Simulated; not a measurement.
C₂H₆AlFSe, SMILES C[Se][Al]([CH3])[F], a comparison of dispersion corrections

Computed with the Python package of the program (0.2.0).

At the Python prompt:
```pycon
>>> from dataclasses import dataclass
>>> import dft as az
>>> @dataclass(frozen=True)
... class RunConfig:
...     basis: str = "def2-SVP"
...
>>> cfg = RunConfig()
>>> geometry = (
...     az.Crystal.molecule()
...     .atom("C", (-1.2949, 0.6909, 1.6331))
...     .atom("Se", (0.3547, -0.1328, 1.9979))
...     .atom("Al", (1.1093, 0.2148, -0.264))
...     .atom("C", (0.8111, -1.126, -1.659))
...     .atom("F", (2.055, 1.7013, -0.6882))
...     .atom("H", (-1.9671, 0.743, 2.5374))
...     .atom("H", (-1.849, 0.1903, 0.8201))
...     .atom("H", (-1.1337, 1.8041, 1.3029))
...     .atom("H", (-0.3586, -1.2312, -1.7095))
...     .atom("H", (1.1643, -0.8006, -2.6003))
...     .atom("H", (1.1743, -2.1107, -1.3497))
... )
>>> model = geometry.calculation().basis(gaussian=cfg.basis)
>>> for name in ["b3lyp", "pbe"]:
...     for correction in ("d3bj", "d4"):
...         data = model.functional(name, dispersion=correction).run().report
...         print(f"{name:8s} {correction:5s} total {data['free_energy_ev']:.5f} eV, of which dispersion {1000 * data['dispersion']['energy']['ev']:.2f} meV")
...
b3lyp    d3bj  total -76826.12694 eV, of which dispersion -418.38 meV
b3lyp    d4    total -76826.07494 eV, of which dispersion -366.39 meV
pbe      d3bj  total -76805.09791 eV, of which dispersion -225.65 meV
pbe      d4    total -76805.09880 eV, of which dispersion -226.55 meV
```

Caveats:
- Total energies depend on the basis set; only differences at equal settings carry meaning.
- The geometry is a force-field or estimated start, not a minimum of this method, and the basis set is short of its limit. D4 holds the three-body term, and d3bj doesn't.
- b3lyp holds the VWN-RPA fit, as in Gaussian; the form of ORCA and Turbomole is b3lyp5.
- It ran for 18 s on 1 thread of Arm Neoverse V1 (shared host), peak memory 0.34 GiB.
